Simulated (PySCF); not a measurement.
# C2HBrO: NMR shieldings, spin-spin couplings, relativistic core levels

What do calculations give for the NMR shieldings, spin-spin couplings, relativistic core levels of C2HBrO (`O=C=CBr`)?

Computed with PySCF 2.14.0 and routines of our own; the level stands in each step. Atoms count from 0.

### 1 The system as given

5 atoms, charge 0, multiplicity 1; geometry from: GFN2-xTB.

### 2 Optimising the geometry at PBE0-D3(BJ)/def2-SVP

What the job is given:

```
{"job": {"xc": "PBE0", "basis": "def2-SVP", "d3": "d3bj", "grid": 1, "maxiter": 30, "shake": 0.01, "kind": "geom"}, "charge": 0, "multiplicity": 1}
O      1.989360    -0.471670     0.001600
C      0.860740    -0.095910    -0.004460
C     -0.393020     0.283060    -0.012800
Br    -1.706730    -1.044360    -0.014310
H     -0.716780     1.294900    -0.007930
```

Started as:

```
> OMP_NUM_THREADS=1 python heavy_run.py task.json out
```

One launch serves the whole session: the jobs run in the order shown.

Standard output:

```text
step   0  E = -2725.25060150  max force = 0.061790
step   1  E = -2725.25220180  max force = 0.007570
step   2  E = -2725.25289718  max force = 0.007708
step   3  E = -2725.25314739  max force = 0.001963
step   4  E = -2725.25316556  max force = 0.000869
step   5  E = -2725.25316912  max force = 0.000284
optimisation converged
```

Run time: 11 s. Hardware: 1 thread of Arm Neoverse V1, shared host; peak memory 0.33 GiB.

Step by step:

| step | energy from step 0 (eV) | largest force component (eV/Å) |
| --- | --- | --- |
| 0 | 0.0000 | 3.1774 |
| 1 | -0.0435 | 0.3893 |
| 2 | -0.0625 | 0.3964 |
| 3 | -0.0693 | 0.1009 |
| 4 | -0.0698 | 0.0447 |
| 5 | -0.0699 | 0.0146 |

Distances of close pairs at the start and the end, largest changes first:

| bond | before (Å) | after (Å) | change (Å) |
| --- | --- | --- | --- |
| O0–C1 | 1.190 | 1.160 | -0.030 |
| C2–H4 | 1.062 | 1.090 | +0.028 |
| C2–Br3 | 1.868 | 1.877 | +0.009 |
| C1–C2 | 1.310 | 1.319 | +0.009 |

The end geometry stands in the next job.

| at the end point | value |
| --- | --- |
| point group (found at 0.08 Å tolerance) | Cs |
| rotational constants (GHz, main isotopes) | 31.970, 2.065, 1.940 |
| dipole moment (D) | 1.09 |

### 3 NMR shieldings: PBE0/pcJ-2 Br:dyall-v3z (triple-zeta basis), spin–orbit

What the job is given:

```
{"job": {"kind": "hnmr", "xc": "PBE0", "basis": {"default": "pcJ-2", "Br": "dyall-v3z"}, "rel": "so"}, "charge": 0, "multiplicity": 1}
O      2.001380    -0.350553    -0.003306
C      0.874252    -0.077232    -0.005304
C     -0.406899     0.234615    -0.007786
Br    -1.708762    -1.117443    -0.013112
H     -0.726545     1.276588    -0.008414
```

Method: PBE0/pcJ-2 Br:dyall-v3z GIAO NMR shielding, X2C with spin-orbit coupling, screened-nuclear two-electron part, Gaussian nuclei, gas phase.

Standard output:

```text
spin-free SCF
coarse grid: 25344 points
cycle   1  E = -2757.9504169013  dE =  5.842e-01  |g| = 6.570e-01  |ddm| = 1.775e+00
cycle   2  E = -2757.6279495139  dE =  3.225e-01  |g| = 1.465e+00  |ddm| = 8.597e-01
cycle   3  E = -2758.0190753945  dE = -3.911e-01  |g| = 1.475e-01  |ddm| = 6.481e-01
cycle   4  E = -2758.0221017333  dE = -3.026e-03  |g| = 9.811e-02  |ddm| = 1.340e-01
cycle   5  E = -2758.0244082677  dE = -2.307e-03  |g| = 1.123e-02  |ddm| = 5.658e-02
cycle   6  E = -2758.0244335094  dE = -2.524e-05  |g| = 2.345e-03  |ddm| = 9.036e-03
cycle   7  E = -2758.0244345357  dE = -1.026e-06  |g| = 1.098e-03  |ddm| = 2.114e-03
final grid: 52072 points
cycle   8  E = -2758.0243979196  dE = -5.167e-07  |g| = 4.654e-03  |ddm| = 1.555e-03
cycle   9  E = -2758.0243973927  dE =  5.270e-07  |g| = 2.348e-03  |ddm| = 1.942e-03
cycle  10  E = -2758.0243971406  dE =  2.521e-07  |g| = 2.535e-03  |ddm| = 2.276e-03
cycle  11  E = -2758.0243981694  dE = -1.029e-06  |g| = 6.880e-04  |ddm| = 1.242e-03
cycle  12  E = -2758.0243982523  dE = -8.291e-08  |g| = 1.225e-05  |ddm| = 3.078e-04
cycle  13  E = -2758.0243982524  dE = -2.910e-11  |g| = 2.338e-06  |ddm| = 8.780e-06
converged SCF energy = -2758.0243982524
two-component SCF
cycle   1  E = -2757.9566550481  dE = -2.758e+03  |FDS-SDF| = 2.628e+01
cycle   2  E = -2758.1038485710  dE = -1.472e-01  |FDS-SDF| = 9.689e-02
cycle   3  E = -2758.1040040354  dE = -1.555e-04  |FDS-SDF| = 4.532e-03
cycle   4  E = -2758.1040217692  dE = -1.773e-05  |FDS-SDF| = 2.225e-03
cycle   5  E = -2758.1040252632  dE = -3.494e-06  |FDS-SDF| = 1.313e-03
cycle   6  E = -2758.1040272411  dE = -1.978e-06  |FDS-SDF| = 3.298e-04
cycle   7  E = -2758.1040274863  dE = -2.452e-07  |FDS-SDF| = 2.692e-04
cycle   8  E = -2758.1040275338  dE = -4.748e-08  |FDS-SDF| = 1.207e-04
cycle   9  E = -2758.1040275596  dE = -2.580e-08  |FDS-SDF| = 6.630e-05
converged, E = -2758.1040275596

Field gradients (au) and densities at the nuclei (bohr^-3)
atom        Vxx        Vyy        Vzz        centre      nuclear mean
  0 O      0.2486     0.8370    -1.0856        313.537        313.522
  1 C     -0.0429    -0.5015     0.5445        127.023        127.018
  2 C     -0.0158    -0.3758     0.3916        126.394        126.390
  3 Br    -4.5472    -4.8452     9.3924      44134.390      43494.866
  4 H     -0.1200    -0.1657     0.2858          0.455          0.455
without picture change
  3 Br                           9.7305                     78479.574

Core orbital energies (eV)
atom   shell        mean    spread
  3 Br 1s       -13365.418   0.000
  3 Br 2s        -1754.683   0.000
  3 Br 3s         -247.671   0.000
  3 Br 4s          -22.906   0.000
  3 Br 2p1/2     -1578.346   0.000
  3 Br 2p3/2     -1530.934   0.077
  3 Br 3p1/2      -185.967   0.000
  3 Br 3p3/2      -179.014   0.239
  3 Br 3d3/2       -72.040   0.270
  3 Br 3d5/2       -70.945   0.363

Shielding tensors (ppm)
atom      isotropic    diamagn.    paramagn.     s11        s22        s33       span
  0 O       -70.90      392.69     -463.59    -229.85    -129.01     146.15     376.00
  1 C       -23.41      261.31     -284.72    -100.89     -62.64      93.31     194.20
  2 C       172.74      249.74      -77.00     156.68     174.06     187.48      30.80
  3 Br     2770.74     2981.19     -210.44    2481.67    2701.54    3129.02     647.34
  4 H        27.34       28.62       -1.28      21.02      24.24      36.75      15.73
```

It took 2.3 min on 1 thread of Arm Neoverse V1, shared host; peak memory 1.4 GiB.

From this job:

| quantity | value |
| --- | --- |
| energy from spin-orbit coupling | -0.0796 Eh |

### 4 Spin-spin couplings: PBE0/pcJ-2 Br:dyall-v3z (triple-zeta basis), spin–orbit

What the job is given:

```
{"job": {"kind": "hj", "xc": "PBE0", "basis": {"default": "pcJ-2", "Br": "dyall-v3z"}, "rel": "so", "atoms": [3]}, "charge": 0, "multiplicity": 1}
O      2.001380    -0.350553    -0.003306
C      0.874252    -0.077232    -0.005304
C     -0.406899     0.234615    -0.007786
Br    -1.708762    -1.117443    -0.013112
H     -0.726545     1.276588    -0.008414
```

With the program's defaults for keys left out, this is: PBE0/pcJ-2 Br:dyall-v3z indirect spin-spin coupling, X2C with spin-orbit coupling, screened-nuclear two-electron part, Gaussian nuclei, gas phase.

Standard output:

```text
spin-free SCF
coarse grid: 25344 points
cycle   1  E = -2757.9504169013  dE =  5.842e-01  |g| = 6.570e-01  |ddm| = 1.775e+00
cycle   2  E = -2757.6279495139  dE =  3.225e-01  |g| = 1.465e+00  |ddm| = 8.597e-01
cycle   3  E = -2758.0190753945  dE = -3.911e-01  |g| = 1.475e-01  |ddm| = 6.481e-01
cycle   4  E = -2758.0221017333  dE = -3.026e-03  |g| = 9.811e-02  |ddm| = 1.340e-01
cycle   5  E = -2758.0244082677  dE = -2.307e-03  |g| = 1.123e-02  |ddm| = 5.658e-02
cycle   6  E = -2758.0244335094  dE = -2.524e-05  |g| = 2.345e-03  |ddm| = 9.036e-03
cycle   7  E = -2758.0244345357  dE = -1.026e-06  |g| = 1.098e-03  |ddm| = 2.114e-03
final grid: 52072 points
cycle   8  E = -2758.0243979196  dE = -5.167e-07  |g| = 4.654e-03  |ddm| = 1.555e-03
cycle   9  E = -2758.0243973927  dE =  5.270e-07  |g| = 2.348e-03  |ddm| = 1.942e-03
cycle  10  E = -2758.0243971406  dE =  2.521e-07  |g| = 2.535e-03  |ddm| = 2.276e-03
cycle  11  E = -2758.0243981694  dE = -1.029e-06  |g| = 6.880e-04  |ddm| = 1.242e-03
cycle  12  E = -2758.0243982523  dE = -8.291e-08  |g| = 1.225e-05  |ddm| = 3.078e-04
cycle  13  E = -2758.0243982524  dE = -2.910e-11  |g| = 2.338e-06  |ddm| = 8.780e-06
converged SCF energy = -2758.0243982524
two-component SCF
cycle   1  E = -2757.9566550481  dE = -2.758e+03  |FDS-SDF| = 2.628e+01
cycle   2  E = -2758.1038485710  dE = -1.472e-01  |FDS-SDF| = 9.689e-02
cycle   3  E = -2758.1040040354  dE = -1.555e-04  |FDS-SDF| = 4.532e-03
cycle   4  E = -2758.1040217692  dE = -1.773e-05  |FDS-SDF| = 2.225e-03
cycle   5  E = -2758.1040252632  dE = -3.494e-06  |FDS-SDF| = 1.313e-03
cycle   6  E = -2758.1040272411  dE = -1.978e-06  |FDS-SDF| = 3.298e-04
cycle   7  E = -2758.1040274863  dE = -2.452e-07  |FDS-SDF| = 2.692e-04
cycle   8  E = -2758.1040275338  dE = -4.748e-08  |FDS-SDF| = 1.207e-04
cycle   9  E = -2758.1040275596  dE = -2.580e-08  |FDS-SDF| = 6.630e-05
converged, E = -2758.1040275596

Indirect spin-spin couplings
  i        j     bonds      J/Hz   K/1e19 T2/J   anisotropy/Hz
  3  79Br   0  17O    3      -42.88      104.69      -113.9
  3  79Br   1  13C    2       23.82       31.36       137.8
  3  79Br   2  13C    1     -170.10     -223.96       148.0
  3  79Br   4   1H    2       41.98       13.90        62.4
```

Run time: 1.8 min. Hardware: 1 thread of Arm Neoverse V1, shared host; peak memory 1.1 GiB.

From this job:

| quantity | value |
| --- | --- |
| energy from spin-orbit coupling | -0.0796 Eh |

### 5 Relativistic core levels: PBE0/pcJ-2 Br:dyall-v3z (triple-zeta basis), spin–orbit

What the job is given:

```
{"job": {"kind": "hxps", "xc": "PBE0", "basis": {"default": "pcJ-2", "Br": "dyall-v3z"}, "rel": "so", "holes": [[3, "3d"]]}, "charge": 0, "multiplicity": 1}
O      2.001380    -0.350553    -0.003306
C      0.874252    -0.077232    -0.005304
C     -0.406899     0.234615    -0.007786
Br    -1.708762    -1.117443    -0.013112
H     -0.726545     1.276588    -0.008414
```

Method: PBE0/pcJ-2 Br:dyall-v3z core ionisation, delta-SCF with one localised hole, X2C with spin-orbit coupling, screened-nuclear two-electron part, Gaussian nuclei, gas phase.

Standard output:

```text
spin-free SCF
coarse grid: 25344 points
cycle   1  E = -2757.9504169013  dE =  5.842e-01  |g| = 6.570e-01  |ddm| = 1.775e+00
cycle   2  E = -2757.6279495139  dE =  3.225e-01  |g| = 1.465e+00  |ddm| = 8.597e-01
cycle   3  E = -2758.0190753945  dE = -3.911e-01  |g| = 1.475e-01  |ddm| = 6.481e-01
cycle   4  E = -2758.0221017333  dE = -3.026e-03  |g| = 9.811e-02  |ddm| = 1.340e-01
cycle   5  E = -2758.0244082677  dE = -2.307e-03  |g| = 1.123e-02  |ddm| = 5.658e-02
cycle   6  E = -2758.0244335094  dE = -2.524e-05  |g| = 2.345e-03  |ddm| = 9.036e-03
cycle   7  E = -2758.0244345357  dE = -1.026e-06  |g| = 1.098e-03  |ddm| = 2.114e-03
final grid: 52072 points
cycle   8  E = -2758.0243979196  dE = -5.167e-07  |g| = 4.654e-03  |ddm| = 1.555e-03
cycle   9  E = -2758.0243973927  dE =  5.270e-07  |g| = 2.348e-03  |ddm| = 1.942e-03
cycle  10  E = -2758.0243971406  dE =  2.521e-07  |g| = 2.535e-03  |ddm| = 2.276e-03
cycle  11  E = -2758.0243981694  dE = -1.029e-06  |g| = 6.880e-04  |ddm| = 1.242e-03
cycle  12  E = -2758.0243982523  dE = -8.291e-08  |g| = 1.225e-05  |ddm| = 3.078e-04
cycle  13  E = -2758.0243982524  dE = -2.910e-11  |g| = 2.338e-06  |ddm| = 8.780e-06
converged SCF energy = -2758.0243982524
two-component SCF
cycle   1  E = -2757.9566550481  dE = -2.758e+03  |FDS-SDF| = 2.628e+01
cycle   2  E = -2758.1038485710  dE = -1.472e-01  |FDS-SDF| = 9.689e-02
cycle   3  E = -2758.1040040354  dE = -1.555e-04  |FDS-SDF| = 4.532e-03
cycle   4  E = -2758.1040217692  dE = -1.773e-05  |FDS-SDF| = 2.225e-03
cycle   5  E = -2758.1040252632  dE = -3.494e-06  |FDS-SDF| = 1.313e-03
cycle   6  E = -2758.1040272411  dE = -1.978e-06  |FDS-SDF| = 3.298e-04
cycle   7  E = -2758.1040274863  dE = -2.452e-07  |FDS-SDF| = 2.692e-04
cycle   8  E = -2758.1040275338  dE = -4.748e-08  |FDS-SDF| = 1.207e-04
cycle   9  E = -2758.1040275596  dE = -2.580e-08  |FDS-SDF| = 6.630e-05
converged, E = -2758.1040275596

Field gradients (au) and densities at the nuclei (bohr^-3)
atom        Vxx        Vyy        Vzz        centre      nuclear mean
  0 O      0.2486     0.8370    -1.0856        313.537        313.522
  1 C     -0.0429    -0.5015     0.5445        127.023        127.018
  2 C     -0.0158    -0.3758     0.3916        126.394        126.390
  3 Br    -4.5472    -4.8452     9.3924      44134.390      43494.866
  4 H     -0.1200    -0.1657     0.2858          0.455          0.455
without picture change
  3 Br                           9.7305                     78479.574

Core orbital energies (eV)
atom   shell        mean    spread
  3 Br 1s       -13365.418   0.000
  3 Br 2s        -1754.683   0.000
  3 Br 3s         -247.671   0.000
  3 Br 4s          -22.906   0.000
  3 Br 2p1/2     -1578.346   0.000
  3 Br 2p3/2     -1530.934   0.077
  3 Br 3p1/2      -185.967   0.000
  3 Br 3p3/2      -179.014   0.239
  3 Br 3d3/2       -72.040   0.270
  3 Br 3d5/2       -70.945   0.363

hole in 3d5/2 of atom 3
cycle   1  E = -2754.9224459517  dE = -2.755e+03  |FDS-SDF| = 2.204e+00
cycle   2  E = -2755.0251810282  dE = -1.027e-01  |FDS-SDF| = 2.209e+00
cycle   3  E = -2755.2829824714  dE = -2.578e-01  |FDS-SDF| = 1.751e-01
cycle   4  E = -2755.2821684034  dE =  8.141e-04  |FDS-SDF| = 1.679e-01
cycle   5  E = -2755.2869975666  dE = -4.829e-03  |FDS-SDF| = 2.228e-02
cycle   6  E = -2755.2870951718  dE = -9.761e-05  |FDS-SDF| = 5.592e-03
cycle   7  E = -2755.2871028611  dE = -7.689e-06  |FDS-SDF| = 1.232e-03
cycle   8  E = -2755.2871032531  dE = -3.920e-07  |FDS-SDF| = 5.918e-04
cycle   9  E = -2755.2871033718  dE = -1.187e-07  |FDS-SDF| = 1.671e-04
cycle  10  E = -2755.2871033985  dE = -2.669e-08  |FDS-SDF| = 7.446e-05
converged, E = -2755.2871033985

Core binding energies (eV)
atom   line    delta-SCF   -orbital   splitting
  3 Br 3d5/2      76.568      70.94     1.095
```

It took 83 s on 1 thread of Arm Neoverse V1, shared host; peak memory 1.3 GiB.

From this job:

| quantity | value |
| --- | --- |
| energy from spin-orbit coupling | -0.0796 Eh |

### 6 Outcome

| quantity | value |
| --- | --- |
| point group | Cs |
| rotational constants (main isotopes) | 31.97, 2.06, 1.94 GHz |
| energy from spin-orbit coupling (step 3, PBE0/pcJ-2 Br:dyall-v3z (triple-zeta basis), spin–orbit) | -0.0796 Eh |
| shieldings (step 3, PBE0/pcJ-2 Br:dyall-v3z (triple-zeta basis), spin–orbit) | O0 -70.9, C1 -23.4, C2 172.7, Br3 2770.7, H4 27.3 ppm |
| energy from spin-orbit coupling (step 4, PBE0/pcJ-2 Br:dyall-v3z (triple-zeta basis), spin–orbit) | -0.0796 Eh |
| largest reduced coupling (step 4, PBE0/pcJ-2 Br:dyall-v3z (triple-zeta basis), spin–orbit) | Br3–C2: J = -170.1 Hz, K = -224·10¹⁹ T²/J |
| Br3 3d5/2 binding energy (step 5, PBE0/pcJ-2 Br:dyall-v3z (triple-zeta basis), spin–orbit) | 76.6 eV, 3d3/2 77.7 eV |
| energy from spin-orbit coupling (step 5, PBE0/pcJ-2 Br:dyall-v3z (triple-zeta basis), spin–orbit) | -0.0796 Eh |

The optimisation took 5 steps and gained 0.070 eV; among the close pairs (by a distance rule), O0–C1 changed most, from 1.190 to 1.160 Å. No frequency check was run at this level, so the end point may be a saddle. In step 3, Br3 has the widest tensor, 647 ppm.
